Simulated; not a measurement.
# Cu36HO slab: levels of theory, part 2 of 2

The task, for Cu36HO slab: compare levels of theory; the runs are relaxing the atoms, phonons and single point.

DFT PBE, scalar-relativistic, plane waves, PAW, and further levels as typed in the inputs.

### Step 4. Single point: RPBE

It takes the final geometry of step 2.

File input.yaml:

```yaml
crystal:
  lattice:
    - [7.668573042, 0.0, 0.0]
    - [3.834286521, 6.6411790651, 0.0]
    - [0.0, 0.0, 23.2613636694]
  atoms:
    - { symbol: Cu, position: [0.0, 0.0, 0.3654127987] }
    - { symbol: Cu, position: [0.3333333333, 0.0, 0.3654127987] }
    - { symbol: Cu, position: [0.6666666667, 0.0, 0.3654127987] }
    - { symbol: Cu, position: [0.0, 0.3333333333, 0.3654127987] }
    - { symbol: Cu, position: [0.3333333333, 0.3333333333, 0.3654127987] }
    - { symbol: Cu, position: [0.6666666667, 0.3333333333, 0.3654127987] }
    - { symbol: Cu, position: [0.0, 0.6666666667, 0.3654127987] }
    - { symbol: Cu, position: [0.3333333333, 0.6666666667, 0.3654127987] }
    - { symbol: Cu, position: [0.6666666667, 0.6666666667, 0.3654127987] }
    - { symbol: Cu, position: [0.1111111111, 0.1111111111, 0.4551375996] }
    - { symbol: Cu, position: [0.4444444444, 0.1111111111, 0.4551375996] }
    - { symbol: Cu, position: [0.7777777778, 0.1111111111, 0.4551375996] }
    - { symbol: Cu, position: [0.1111111111, 0.4444444444, 0.4551375996] }
    - { symbol: Cu, position: [0.4444444445, 0.4444444444, 0.4551375996] }
    - { symbol: Cu, position: [0.7777777778, 0.4444444444, 0.4551375996] }
    - { symbol: Cu, position: [0.1111111111, 0.7777777778, 0.4551375996] }
    - { symbol: Cu, position: [0.4444444444, 0.7777777778, 0.4551375996] }
    - { symbol: Cu, position: [0.7777777778, 0.7777777778, 0.4551375996] }
    - { symbol: Cu, position: [-0.1135582185, 0.2231647854, 0.5447578479] }
    - { symbol: Cu, position: [0.2237267664, 0.2231647854, 0.5447578479] }
    - { symbol: Cu, position: [0.5555348718, 0.2222635898, 0.5458100514] }
    - { symbol: Cu, position: [-0.1111393371, 0.5556120075, 0.5434650685] }
    - { symbol: Cu, position: [0.223729853, 0.5531834095, 0.5447590549] }
    - { symbol: Cu, position: [0.5564200708, 0.5531834095, 0.5447590549] }
    - { symbol: Cu, position: [-0.1135590706, 0.8904721881, 0.544761899] }
    - { symbol: Cu, position: [0.2221967801, 0.8889397731, 0.5430188111] }
    - { symbol: Cu, position: [0.5564202158, 0.8904721881, 0.544761899] }
    - { symbol: Cu, position: [0.0044093752, -0.0021332401, 0.6321152754] }
    - { symbol: Cu, position: [0.3310571983, -0.0021332401, 0.6321152754] }
    - { symbol: Cu, position: [0.671772283, -0.0102112326, 0.6364603123] }
    - { symbol: Cu, position: [-0.0005625039, 0.3344583411, 0.6329429347] }
    - { symbol: Cu, position: [0.3229828566, 0.3385805434, 0.6364443884] }
    - { symbol: Cu, position: [0.6717699333, 0.3385805434, 0.6364443884] }
    - { symbol: Cu, position: [-0.0005714048, 0.6662476185, 0.6329471945] }
    - { symbol: Cu, position: [0.3310545129, 0.6712243076, 0.6321144996] }
    - { symbol: Cu, position: [0.6676571196, 0.6662476185, 0.6329471945] }
    - { symbol: O, position: [0.5554682919, 0.2223967496, 0.6939917222] }
    - { symbol: H, position: [0.5553532347, 0.2226268639, 0.7357184518] }
scf:
  occupations: { method: gaussian, width: 0.1 }
output:
  forces: true
hamiltonian:
  xc: rpbe
kpoints:
  mp_grid: { grid: [4, 4, 1] }
efield:
  axis: 3
  dipole_correction: true
```

On the command line:

```bash
> dft run input.yaml --threads 8 --pin off --max-ram 22528MiB --backend cpu --events-out ev --progress --plain --runs-dir out
```

The program printed (excerpt; [...] marks lines left out):

```text
Warning: RAYON_NUM_THREADS=8 ignored (pool sized by the plan → 8); use --threads N
[...]
Pseudopotentials: kind: paw
Pseudopotential: Cu, paw, valence charge 19, recommended cutoff 420 eV (normal), Cu.paw
Pseudopotential: O, paw, valence charge 6, recommended cutoff 420 eV (normal), O.paw
Pseudopotential: H, paw, valence charge 1, recommended cutoff 420 eV (normal), H.paw
Functional definition: RPBE
[...]
Crystal: 38 atoms, lattice volume = 1184.663 Å³
Basis set: ecut = 420 eV, 23111 PW (Γ), exchange–correlation on 108×108×320 points (8 copies of the dense FFT grid, shifted against one another)
Bands: 384, of which v1, the nominal top of the filled ones, is band 346 counted from 1 (345 counted from 0)
Symmetry: 2 space group operations
Space group: Cm (ITA 8), of the structure as read, at distance tolerance 1.1e-4 Å
k-points: 7 of 16 (time reversal used)
[...]
SCF converged after 12 iterations
Free energy (F): -239270.713887 eV
[...]
E sigma→0 (E₀):  -239270.666365 eV
Entropy (-TS):   -0.095043 eV (-2.501 meV/atom)
Fermi energy:    3.425638 eV
Dipole field:    D = 0.031633 V/Å  (p = 0.207097 e·Å, saw-weighted, corrected)
Work function:   Φ+ = 3.9395 eV   Φ− = 4.6753 eV
Levels:          The Fermi level and band energies are counted from a zero that moves with the ramp; work functions are not
[...]
--- Forces (eV/Å), atoms counted from 1 ---
  atom   1  Cu     0.00607109    -0.00349917    -0.16119742
  atom   2  Cu    -0.00607109    -0.00349917    -0.16119742
  atom   3  Cu     0.00000000     0.00148494    -0.15903547
  atom   4  Cu     0.00000000    -0.01865365    -0.12195258
  atom   5  Cu     0.00125914    -0.00074131    -0.15910277
  atom   6  Cu    -0.00125914    -0.00074131    -0.15910277
  atom   7  Cu     0.01615518     0.00930809    -0.12192577
  atom   8  Cu     0.00000000     0.00700087    -0.16118324
[...]
```

Run time: 72 s. Hardware: 8 threads of Intel Xeon Platinum 8259CL at 2.50GHz (Skylake/Cascade Lake), shared host; peak memory 11 GiB.

### Step 5. Single point: PBE+D3(BJ)

It takes the final geometry of step 2.

Edit input.yaml of step 4 so:

```diff
@@ -49,3 +49,4 @@
 hamiltonian:
-  xc: rpbe
+  xc: pbe
+  dispersion: d3bj
 kpoints:
```

On the command line:

```bash
> dft run input.yaml --threads 8 --pin off --max-ram 22528MiB --backend cpu --events-out ev --progress --plain --runs-dir out
```

The program printed (excerpt; [...] marks lines left out):

```text
Warning: RAYON_NUM_THREADS=8 ignored (pool sized by the plan → 8); use --threads N
[...]
[... 5 set-up lines as earlier in the session ...]
[...]
Crystal: 38 atoms, lattice volume = 1184.663 Å³
Basis set: ecut = 420 eV, 23111 PW (Γ), exchange–correlation on 108×108×320 points (8 copies of the dense FFT grid, shifted against one another)
Bands: 384, of which v1, the nominal top of the filled ones, is band 346 counted from 1 (345 counted from 0)
[... 2 set-up lines as earlier in the session ...]
k-points: 7 of 16 (time reversal used)
[...]
SCF converged after 11 iterations
Free energy (F): -239096.669383 eV
[...]
E sigma→0 (E₀):  -239096.621461 eV
Entropy (-TS):   -0.095843 eV (-2.522 meV/atom)
Fermi energy:    3.267295 eV
Dipole field:    D = 0.032580 V/Å  (p = 0.213296 e·Å, saw-weighted, corrected)
Work function:   Φ+ = 4.0887 eV   Φ− = 4.8466 eV
Levels:          The Fermi level and band energies are counted from a zero that moves with the ramp; work functions are not
[...]
--- Forces (eV/Å), atoms counted from 1 ---
  atom   1  Cu     0.00583629    -0.00336387     0.16767884
  atom   2  Cu    -0.00583629    -0.00336387     0.16767884
  atom   3  Cu     0.00000000     0.00157647     0.16953876
  atom   4  Cu     0.00000000    -0.01890450     0.20710685
  atom   5  Cu     0.00133843    -0.00078840     0.16947095
  atom   6  Cu    -0.00133843    -0.00078840     0.16947095
  atom   7  Cu     0.01637175     0.00943200     0.20713414
  atom   8  Cu     0.00000000     0.00672917     0.16769244
[...]
```

Wall time 74 s (8 threads of Intel Xeon Platinum 8259CL at 2.50GHz (Skylake/Cascade Lake), shared host); peak memory 11 GiB.

### Step 6. Single point: r2SCAN

It takes the final geometry of step 2.

Edit input.yaml of step 5 so:

```diff
@@ -49,4 +49,3 @@
 hamiltonian:
-  xc: pbe
-  dispersion: d3bj
+  xc: r2scan
 kpoints:
```

On the command line:

```bash
> dft run input.yaml --threads 8 --pin off --max-ram 22528MiB --backend cpu --events-out ev --progress --plain --runs-dir out
```

The program printed (excerpt; [...] marks lines left out):

```text
Warning: RAYON_NUM_THREADS=8 ignored (pool sized by the plan → 8); use --threads N
[...]
[... 1 set-up line as earlier in the session ...]
Pseudopotential: Cu, paw, valence charge 19, recommended cutoff 500 eV (meta_gga), Cu.paw
Pseudopotential: O, paw, valence charge 6, recommended cutoff 500 eV (meta_gga), O.paw
Pseudopotential: H, paw, valence charge 1, recommended cutoff 500 eV (meta_gga), H.paw
Functional definition: r2SCAN
[...]
Crystal: 38 atoms, lattice volume = 1184.663 Å³
Basis set: ecut = 500 eV, 29941 PW (Γ), exchange–correlation on 240×240×720 points (64 copies of the dense FFT grid, shifted against one another)
Bands: 384, of which v1, the nominal top of the filled ones, is band 346 counted from 1 (345 counted from 0)
[... 2 set-up lines as earlier in the session ...]
k-points: 7 of 16 (time reversal used)
[...]
SCF converged after 13 iterations
Free energy (F): -239298.868865 eV
[...]
E sigma→0 (E₀):  -239298.823216 eV
Entropy (-TS):   -0.091298 eV (-2.403 meV/atom)
Fermi energy:    3.169703 eV
Dipole field:    D = 0.033265 V/Å  (p = 0.217779 e·Å, saw-weighted, corrected)
Work function:   Φ+ = 4.1087 eV   Φ− = 4.8824 eV
Levels:          The Fermi level and band energies are counted from a zero that moves with the ramp; work functions are not
[...]
--- Forces (eV/Å), atoms counted from 1 ---
  atom   1  Cu     0.00666959    -0.00384432     0.25118153
  atom   2  Cu    -0.00666959    -0.00384432     0.25118153
  atom   3  Cu     0.00000000     0.00346369     0.25743390
  atom   4  Cu     0.00000000    -0.02018969     0.29718543
  atom   5  Cu     0.00297158    -0.00172928     0.25736389
  atom   6  Cu    -0.00297158    -0.00172928     0.25736389
  atom   7  Cu     0.01748501     0.01007410     0.29721596
  atom   8  Cu     0.00000000     0.00768892     0.25120144
[...]
```

It took 2.4 min on 8 threads of Intel Xeon Platinum 8259CL at 2.50GHz (Skylake/Cascade Lake), shared host; peak memory 15 GiB.

### Step 7. Summary of results

This closing draws on all 2 parts.

```
step       level  energy (eV)  gap on the mesh (eV)     time
   2         PBE  -239080.947                  0.00   17 min
   4        RPBE  -239270.666                   n/a     72 s
   5  PBE+D3(BJ)  -239096.621                   n/a     74 s
   6      r2SCAN  -239298.823                   n/a  2.4 min
```

Totals of different systems or levels have different zeros; only balanced differences at one level mean anything.

```
            quantity                               value
local modes (step 3)  203, 204, 358, 435, 443, 3674 cm⁻¹
```

In words: The modes of step 3 move 2 of the 38 atoms alone, the rest held, so they are local, harmonic estimates and the soft ones are least sound. Spin polarisation is off in the runs that give these values; a magnetic solution could lie lower.
